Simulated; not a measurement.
**6 CH3CN in a periodic box: molecular dynamics**

The plan is to see how the packed molecules move, order and perhaps react. The start is relaxed first. Runs: 300 steps of 0.75 fs under a Langevin thermostat at 500 K; 400 steps of 0.5 fs under a Langevin thermostat at 500 K. The molecules were packed at random to 0.979 g/cm³.

Method: DFT PBE+D3(BJ), plane waves, PAW, scalar-relativistic, no spin polarisation.

### Step 1. Starting point

The cell holds 36 atoms (C12H18N6): a = 7.475 Å, b = 7.475 Å, c = 7.475 Å, α = 90.00°, β = 90.00°, γ = 90.00°.

Its coordinates follow in the input file.

### Step 2. Preparing the start

Contents of input.yaml:

```yaml
accuracy: low
crystal:
  lattice:
    - [7.474581, 0.0, 0.0]
    - [0.0, 7.474581, 0.0]
    - [0.0, 0.0, 7.474581]
  atoms:
    - { symbol: C, position: [0.771956, 0.8166966, 0.4849469] }
    - { symbol: C, position: [0.5880972, 0.8759877, 0.5145412] }
    - { symbol: "N", position: [0.4397907, 0.9238139, 0.5384129] }
    - { symbol: H, position: [0.8520862, 0.8397684, 0.6048398] }
    - { symbol: H, position: [0.7742968, 0.6741154, 0.4534415] }
    - { symbol: H, position: [0.8312452, 0.8904909, 0.3737414] }
    - { symbol: C, position: [0.1367784, 0.4137425, -0.0357758] }
    - { symbol: C, position: [0.1783813, 0.3633379, 0.1484086] }
    - { symbol: "N", position: [0.2119397, 0.32268, 0.2969777] }
    - { symbol: H, position: [0.1274675, 0.5590355, -0.0472086] }
    - { symbol: H, position: [0.2414249, 0.3660192, -0.1257705] }
    - { symbol: H, position: [0.0093657, 0.3550362, -0.0763594] }
    - { symbol: C, position: [0.8704904, 0.7806707, 0.0016119] }
    - { symbol: C, position: [0.6842577, 0.721436, 0.0036046] }
    - { symbol: "N", position: [0.5340364, 0.6736554, 0.005212] }
    - { symbol: H, position: [0.8768631, 0.9265051, 0.0059911] }
    - { symbol: H, position: [0.9415364, 0.7269191, 0.1173301] }
    - { symbol: H, position: [0.936662, 0.7342595, -0.1200218] }
    - { symbol: C, position: [0.7525862, 0.2981396, 0.3390786] }
    - { symbol: C, position: [0.7918884, 0.2412964, 0.5218886] }
    - { symbol: "N", position: [0.8235908, 0.1954448, 0.6693492] }
    - { symbol: H, position: [0.8658624, 0.3720552, 0.2840108] }
    - { symbol: H, position: [0.7268031, 0.1817429, 0.254731] }
    - { symbol: H, position: [0.6347902, 0.3844483, 0.3375423] }
    - { symbol: C, position: [0.1366926, 0.6710699, 0.4278502] }
    - { symbol: C, position: [0.1189807, 0.8651123, 0.442988] }
    - { symbol: "N", position: [0.1046937, 1.0216332, 0.4551986] }
    - { symbol: H, position: [0.2756707, 0.6315147, 0.449015] }
    - { symbol: H, position: [0.0531799, 0.6050577, 0.5278277] }
    - { symbol: H, position: [0.0948836, 0.6270251, 0.2950364] }
    - { symbol: C, position: [0.1690648, 0.0372191, 0.8280162] }
    - { symbol: C, position: [0.2685267, 0.0526567, 0.9955404] }
    - { symbol: "N", position: [0.3487559, 0.0651091, 1.1306708] }
    - { symbol: H, position: [0.171955, 0.1642328, 0.755998] }
    - { symbol: H, position: [0.2284897, -0.0661259, 0.7436602] }
    - { symbol: H, position: [0.0300618, 0.0016477, 0.8552248] }
basis:
  ecutwfc: 420.0
kpoints:
  mp_grid: { grid: [1, 1, 1] }
hamiltonian:
  xc: pbe
  dispersion: d3bj
scf:
  occupations: { method: fermi_dirac, width: 0.05 }
  lower_state_search: "off"
relax:
  f_tol: 0.3
  max_steps: 15
  adjacent_minimum: "off"
```

Launch:

```sh
> dft run input.yaml --threads 1 --pin off --max-ram 3072MiB --backend cpu --events-out ev --progress --plain --runs-dir out
```

Standard output:

```text
Warning: RAYON_NUM_THREADS=1 ignored (pool sized by the plan → 1); use --threads N
Engine: dft, x86_64-unknown-linux-gnu
Pseudopotentials: kind: paw
Pseudopotential: C, paw, valence charge 4, recommended cutoff 420 eV (normal), C.paw
Pseudopotential: N, paw, valence charge 5, recommended cutoff 420 eV (normal), N.paw
Pseudopotential: H, paw, valence charge 1, recommended cutoff 420 eV (normal), H.paw
Functional definition: PBE
  parameter kappa = 0.804
  parameter beta = 0.06672455060314922
  exchange = pbe_x(kappa = kappa, mu = beta*pi^2/3)
  correlation = pbe_c(beta = beta)
Crystal: 36 atoms, lattice volume = 417.600 Å³
Basis set: ecut = 420 eV, 8217 PW (Γ), exchange–correlation on 100×100×100 points (8 copies of the dense FFT grid, shifted against one another)
Bands: 84, of which v1, the nominal top of the filled ones, is band 48 counted from 1 (47 counted from 0)
Symmetry: 1 space group operations
Space group: P1 (ITA 1), of the structure as read, at distance tolerance 7.5e-5 Å
k-points: 1
Non-local potential: C, projectors of the file, l = 0: 2, l = 1: 2, l = 2: 1
Non-local potential: N, projectors of the file, l = 0: 2, l = 1: 2, l = 2: 1
Non-local potential: H, projectors of the file, l = 0: 2, l = 1: 1
PAW form: soft (Blöchl's): semilocal exchange-correlation on the pseudo side does not see the compensation charge
PAW one-centre angular grid: C, 110 points (default); XC on 64 Gauss nodes
PAW one-centre angular grid: N, 110 points (default); XC on 64 Gauss nodes
PAW one-centre angular grid: H, 110 points (default); XC on 64 Gauss nodes
Initial density: superposition of atomic densities (neutral atoms: chi_scale 0, normalization atom), corrected by the library's trained network
Initial wavefunctions: pseudopotential atomic-orbital guess
Functional: x = pbe(κ = 0.804, μ = 0.2195149727645171), c = pbe(β = 0.06672455060314922)
SCF iter   1: F=—  HF=-5599.092496 eV  |F-HF|=—  |Δ(HF+E_count)|=         —  Δρ=4.89e-3  dr2=1.54e-1  ethr=1.77e-3  ⟨swp⟩=6.0  Hψ=383  notcnv=0  defer=6
preconditioner: auto → Resta (q_TF=auto, 2.135 Å⁻¹)  ε∞=2.5  [insulator: Δε(μ)=5.051 eV  Ē_g=14.360 eV  σ=0.050 eV  W_gap=1.00  n_scr=80 (ndim 8)  ℏωp=17.8 eV  f_vac=0.222  D(μ)=0.00/eV (n_scr^D=0)  ε∞_Penn≈2.5]
SCF iter   2: F=—  HF=-5599.076246 eV  |F-HF|=—  |Δ(HF+E_count)|=   1.62e-2  Δρ=2.73e-3  dr2=3.66e-2  ethr=1.61e-4  ⟨swp⟩=2.0  Hψ=119  notcnv=0  defer=29
SCF iter   3: F=—  HF=-5599.076469 eV  |F-HF|=—  |Δ(HF+E_count)|=   2.23e-4  Δρ=1.61e-3  dr2=1.61e-2  ethr=3.81e-5  ⟨swp⟩=2.0  Hψ=109  notcnv=0  defer=29
SCF iter   4: F=—  HF=-5599.075256 eV  |F-HF|=—  |Δ(HF+E_count)|=   1.21e-3  Δρ=5.75e-4  dr2=1.83e-3  ethr=1.67e-5  ⟨swp⟩=2.0  Hψ=101  notcnv=0  defer=29
SCF iter   5: F=—  HF=-5599.075161 eV  |F-HF|=—  |Δ(HF+E_count)|=   9.49e-5  Δρ=1.86e-4  dr2=2.05e-4  ethr=1.91e-6  ⟨swp⟩=2.0  Hψ=99  notcnv=0  defer=29
SCF iter   6: F=—  HF=-5599.075178 eV  |F-HF|=—  |Δ(HF+E_count)|=   1.65e-5  Δρ=1.54e-4  dr2=1.16e-4  ethr=2.14e-7  ⟨swp⟩=2.0  Hψ=100  notcnv=0  defer=29
SCF iter   7: F=-5599.075159 eV  HF=-5599.075164 eV  |F-HF|=4.81e-6  |Δ(HF+E_count)|=   1.41e-5  Δρ=4.91e-5  dr2=1.21e-5  ethr=1.04e-7  ⟨swp⟩=2.0  Hψ=235  notcnv=0
SCF 1 converged in 7 iterations: F = -5599.075159 eV  dr2 = 1.21e-5
relax step   1: F+E_penalty+E_count = -5599.07515897 eV  Δ(F+E_penalty+E_count) = +0.000e0 eV  max|allowed force component| = 2.923e0 eV/Å  Δτ_max = 0.0000 Å  (7 SCF iters, dr2 threshold 1.00e-4 eV, accepted)
[... from here on, the SCF cycles and remarks between the steps are left out, and one step in 2 is shown ...]
relax step   2: F+E_penalty+E_count = -5599.86597748 eV  Δ(F+E_penalty+E_count) = -7.908e-1 eV  max|allowed force component| = 6.324e-1 eV/Å  Δτ_max = 0.1948 Å  (7 SCF iters, dr2 threshold 1.00e-4 eV, accepted)
relax step   4: F+E_penalty+E_count = -5600.69357298 eV  Δ(F+E_penalty+E_count) = -3.649e-1 eV  max|allowed force component| = 5.548e-1 eV/Å  Δτ_max = 0.1969 Å  (11 SCF iters, accepted)
relax step   6: F+E_penalty+E_count = -5601.16799650 eV  Δ(F+E_penalty+E_count) = -2.071e-1 eV  max|allowed force component| = 5.875e-1 eV/Å  Δτ_max = 0.1911 Å  (7 SCF iters, dr2 threshold 1.00e-4 eV, accepted)
relax step   8: F+E_penalty+E_count = -5601.43038112 eV  Δ(F+E_penalty+E_count) = -1.107e-1 eV  max|allowed force component| = 4.359e-1 eV/Å  Δτ_max = 0.1952 Å  (7 SCF iters, dr2 threshold 1.00e-4 eV, accepted)
relax step  10: F+E_penalty+E_count = -5601.65501115 eV  Δ(F+E_penalty+E_count) = -1.047e-1 eV  max|allowed force component| = 5.224e-1 eV/Å  Δτ_max = 0.1956 Å  (10 SCF iters, accepted)
relax step  12: F+E_penalty+E_count = -5601.80982796 eV  Δ(F+E_penalty+E_count) = -6.751e-2 eV  max|allowed force component| = 6.414e-1 eV/Å  Δτ_max = 0.1948 Å  (7 SCF iters, dr2 threshold 1.00e-4 eV, accepted)
relax step  14: F+E_penalty+E_count = -5601.95363046 eV  Δ(F+E_penalty+E_count) = -7.289e-2 eV  max|allowed force component| = 7.784e-1 eV/Å  Δτ_max = 0.1975 Å  (6 SCF iters, dr2 threshold 1.00e-4 eV, accepted)
relax step  15: F+E_penalty+E_count = -5602.00558548 eV  Δ(F+E_penalty+E_count) = -5.196e-2 eV  max|allowed force component| = 6.416e-1 eV/Å  Δτ_max = 0.1950 Å  (9 SCF iters, accepted)
Step failed. What follows is not a result of the run: it is the report of the last solve that finished, which converged after 9 SCF iterations.
Free energy (F): -5602.005585 eV
Harris-Foulkes:  -5602.005585 eV  (|F-HF|=6.54e-9)
[...]
Internal energy: -5602.005585 eV  (E = F + TS)
E sigma→0 (E₀):  -5602.005585 eV
Fermi energy:    0.423565 eV
--- Per-component energies (eV) ---
  E_band       = -751.692640
  E_kinetic    = 2084.787082
  E_local      = -5442.676458  (includes V_loc(G=0)·N_el)
  E_nonlocal   = 647.852121
  E_hartree    = 1761.487072
  E_xc         = -1081.008240
  E_vxc        = -1354.662397  (∫ρ·V_xc dr)
  E_paw        = -1966.624940  (= ΣΔE_a)
  E_vpaw       = -209.944733  (= ΣTr[D̂ρ^β])
  E_aug_tail   = -0.023907  (compensation charges beyond the density's cutoff)
  E_ewald      = -1603.752048
  E_disp       = -2.046267  (pairwise vdW)
  E_smearing   = -0.000000  (= −TS)
  E_closure    = -0.000000  (closes the sum)
  Σ components = -5602.005585   (vs F -5602.005585, Δ=0.00e0)
--- Forces (eV/Å), atoms counted from 1 ---
  atom   1  C     -0.00250450     0.07600533     0.08429790
  atom   2  C     -0.16663638     0.53009130     0.18486777
  atom   3  N      0.19713355    -0.64160603    -0.27115676
  atom   4  H     -0.07481944     0.01535461    -0.01518054
  atom   5  H     -0.04784708    -0.03404382     0.01686187
  atom   6  H     -0.01413562    -0.01001978    -0.01040448
  atom   7  C      0.01114803     0.02044407    -0.03006777
  atom   8  C      0.04686177    -0.03785124     0.19382459
  atom   9  N     -0.06854585     0.06020065    -0.21938001
  atom  10  H      0.00097830    -0.03187571     0.00916157
  atom  11  H     -0.00447092     0.01511519     0.05598310
  atom  12  H      0.02653932     0.02817417     0.02511084
  atom  13  C     -0.02770281     0.02249527     0.07715822
  atom  14  C     -0.16504827    -0.14635709    -0.03755146
  atom  15  N      0.23797923     0.22229028     0.03899447
  atom  16  H      0.05217977    -0.11288494    -0.00318090
  atom  17  H     -0.05300239     0.00350882    -0.09258205
  atom  18  H     -0.00470383     0.00407926    -0.00660428
  atom  19  C     -0.04463191    -0.02522930    -0.06114222
  atom  20  C      0.28444770     0.07287719     0.43563485
  atom  21  N     -0.36207361    -0.07369724    -0.52321488
  atom  22  H     -0.09346465    -0.09724782     0.10602809
  atom  23  H      0.05506922     0.18264725     0.02208605
  atom  24  H      0.16980740    -0.05319370     0.00021873
  atom  25  C      0.08744577    -0.05511982     0.17903111
  atom  26  C     -0.16213942     0.09719287    -0.16104764
  atom  27  N      0.23717070    -0.18809523     0.15795663
  atom  28  H     -0.09645147     0.00013019     0.12065112
  atom  29  H     -0.06357520    -0.07120443    -0.25661244
  atom  30  H      0.10231958     0.19684538    -0.01714953
  atom  31  C      0.03556489    -0.05717119    -0.02758901
  atom  32  C      0.25733750    -0.18969319     0.28455287
  atom  33  N     -0.35486986     0.19520243    -0.29966655
  atom  34  H     -0.00650391     0.00630228     0.02104144
  atom  35  H     -0.00368763     0.06423327     0.02941938
  atom  36  H      0.01468307     0.01216582    -0.01040909
  max |Σ_I F_I| component: 1.49e-4 eV/Å
End of that report.
Error: geometry relaxation did not converge after 15 steps: max|allowed force component| = 6.42e-1 eV/Å (threshold 3.0e-1). Raise `relax.max_steps` over both its present limit and 15, loosen `relax.f_tol`, or start from a geometry closer to equilibrium. Where this run's directory can be resumed (`checkpoint.write`), a resume goes on for up to `relax.max_steps` more
```

Wall time 24 s (1 thread of Intel Xeon 6975P-C (Granite Rapids), shared host); peak memory 0.48 GiB.

Step by step:

```
step  energy from step 1 (eV/cell)  largest force component (eV/Å)
   1                        0.0000                          2.9225
   2                       -0.7908                          0.6324
   3                       -1.2535                          0.6162
   4                       -1.6184                          0.5548
   5                       -1.8858                          0.5454
   6                       -2.0928                          0.5875
   7                       -2.2445                          0.4312
   8                       -2.3552                          0.4359
   9                       -2.4751                          0.3283
  10                       -2.5799                          0.5224
  11                       -2.6672                          0.5474
  12                       -2.7347                          0.6414
  13                       -2.8056                          0.8995
  14                       -2.8785                          0.7784
  15                       -2.9304                          0.6416
```

Step 1 is the start. After 15 steps the program gave up without meeting its thresholds.

The atom that moved most is H29, by 1.96 Å.

### Step 3. Run 1

300 steps of 0.75 fs under a Langevin thermostat at 500 K, from the relaxed start. H is given a mass of 2.014 u.

Contents of input.yaml:

```yaml
accuracy: low
crystal:
  lattice:
    - [7.474581, 0.0, 0.0]
    - [0.0, 7.474581, 0.0]
    - [0.0, 0.0, 7.474581]
  atoms:
    - { symbol: C, position: [0.65285609, 0.73688162, 0.48959022] }
    - { symbol: C, position: [0.59065657, 0.89938078, 0.57507854] }
    - { symbol: "N", position: [0.54050417, 1.03106484, 0.64265464] }
    - { symbol: H, position: [0.79577309, 0.71822855, 0.51485088] }
    - { symbol: H, position: [0.58197515, 0.62094805, 0.54434628] }
    - { symbol: H, position: [0.62895777, 0.74798028, 0.34545212] }
    - { symbol: C, position: [0.16519119, 0.48136306, -0.04056684] }
    - { symbol: C, position: [0.234256, 0.40739769, 0.12429033] }
    - { symbol: "N", position: [0.28887766, 0.35023639, 0.25835117] }
    - { symbol: H, position: [0.14188633, 0.62489867, -0.02193687] }
    - { symbol: H, position: [0.26502594, 0.46409421, -0.14687204] }
    - { symbol: H, position: [0.04083026, 0.41580748, -0.0829528] }
    - { symbol: C, position: [0.80391186, 0.7854813, -0.06335878] }
    - { symbol: C, position: [0.68207334, 0.63574622, -0.08071088] }
    - { symbol: "N", position: [0.58465918, 0.51571779, -0.09889506] }
    - { symbol: H, position: [0.7313279, 0.91188752, -0.08290058] }
    - { symbol: H, position: [0.86509965, 0.78902878, 0.07041353] }
    - { symbol: H, position: [0.90919379, 0.77438083, -0.16491804] }
    - { symbol: C, position: [0.72735154, 0.29075497, 0.32947821] }
    - { symbol: C, position: [0.83917321, 0.31983052, 0.48520171] }
    - { symbol: "N", position: [0.92958224, 0.34656301, 0.60981753] }
    - { symbol: H, position: [0.78343508, 0.36258425, 0.21339543] }
    - { symbol: H, position: [0.7224985, 0.14710289, 0.29758695] }
    - { symbol: H, position: [0.58912338, 0.33654122, 0.35292101] }
    - { symbol: C, position: [0.19332497, 0.71666368, 0.47270646] }
    - { symbol: C, position: [0.08218701, 0.84831922, 0.38527065] }
    - { symbol: "N", position: [-0.01043711, 0.94772278, 0.30910031] }
    - { symbol: H, position: [0.30692175, 0.68682633, 0.38435773] }
    - { symbol: H, position: [0.24491372, 0.76868363, 0.60097404] }
    - { symbol: H, position: [0.11832615, 0.59139056, 0.49668464] }
    - { symbol: C, position: [0.2180084, 0.03378432, 0.91587028] }
    - { symbol: C, position: [0.34892562, -0.04123813, 1.03709435] }
    - { symbol: "N", position: [0.45219155, -0.10554671, 1.13439474] }
    - { symbol: H, position: [0.27949666, 0.13883991, 0.83437484] }
    - { symbol: H, position: [0.17128846, -0.07040396, 0.82376032] }
    - { symbol: H, position: [0.10378473, 0.08450707, 0.99264538] }
basis:
  ecutwfc: 420.0
kpoints:
  mp_grid: { grid: [1, 1, 1] }
hamiltonian:
  xc: pbe
  dispersion: d3bj
scf:
  occupations: { method: fermi_dirac, width: 0.05 }
  lower_state_search: "off"
md:
  timestep: 0.75
  n_steps: 300
  ensemble: nvt_langevin
  temperature: 500.0
  initial_velocities: maxwell_boltzmann
  seed: 435911
  friction: 0.02
  masses: [{ species: H, mass: 2.014 }]
```

Launch:

```sh
> dft run input.yaml --threads 1 --pin off --max-ram 3072MiB --backend cpu --events-out ev --progress --plain --runs-dir out
```

Standard output (excerpt; [...] marks lines left out):

```text
Warning: md: disabling space-group detection — thermal motion breaks the input geometry's symmetry, so no spatial operation reduces the k-mesh or symmetrises the density; time reversal is kept, so that k and −k are solved as one point where they differ and the mesh holds both, and exact [...]
Warning: RAYON_NUM_THREADS=1 ignored (pool sized by the plan → 1); use --threads N
[...]
[... 3 set-up lines as earlier in the session ...]
[...]
md step     2: t =     1.50 fs  T =   439.4 K  F+E_penalty+E_count = -5601.78041243 eV  E_kin = 2.044477 eV  (8 SCF iters, 3 dispersion substeps)
[...]
md step     4: t =     3.00 fs  T =   362.5 K  F+E_penalty+E_count = -5601.34210927 eV  E_kin = 1.686940 eV  (8 SCF iters, 3 dispersion substeps)
[...]
md step     6: t =     4.50 fs  T =   319.7 K  F+E_penalty+E_count = -5601.11783675 eV  E_kin = 1.487893 eV  (7 SCF iters, 3 dispersion substeps)
md step     7: t =     5.25 fs  T =   316.8 K  F+E_penalty+E_count = -5601.11698813 eV  E_kin = 1.474144 eV  (7 SCF iters, 3 dispersion substeps)
md step     8: t =     6.00 fs  T =   327.5 K  F+E_penalty+E_count = -5601.13619212 eV  E_kin = 1.523950 eV  (7 SCF iters, 3 dispersion substeps)
```

### Step 4. The output, continued: dynamics from the start

The log, continued (excerpt; [...] marks lines left out):

```text
md step     9: t =     6.75 fs  T =   326.9 K  F+E_penalty+E_count = -5601.11531790 eV  E_kin = 1.521160 eV  (7 SCF iters, 3 dispersion substeps)
[...]
md step    24: t =    18.00 fs  T =   375.4 K  F+E_penalty+E_count = -5601.33856536 eV  E_kin = 1.746812 eV  (6 SCF iters, 3 dispersion substeps)
[...]
md step    39: t =    29.25 fs  T =   371.8 K  F+E_penalty+E_count = -5600.70239559 eV  E_kin = 1.730262 eV  (7 SCF iters, 3 dispersion substeps)
[...]
  atom   3  N     -0.47278722     1.79478699     1.05843012
  atom   4  H     -0.30004270     0.08068279    -1.05594039
  atom   5  H      0.43647201    -0.37355072    -0.01599735
  atom   6  H     -0.16679766    -0.25008978    -0.39769150
  atom   7  C      2.37337387     1.92769063    -0.21408175
  atom   8  C      0.41641607    -1.07898625     0.18325558
[...]
--- MD trajectory: 300 steps, t = 0.0 → 225.0 fs ---
  final state: T = 356.0 K   F+E_penalty+E_count = -5600.20221673 eV   E_kin = 1.656660 eV
```

It took 6.3 min on 1 thread of Intel Xeon 6975P-C (Granite Rapids), shared host; peak memory 0.53 GiB.

[end of part 1 of 3]
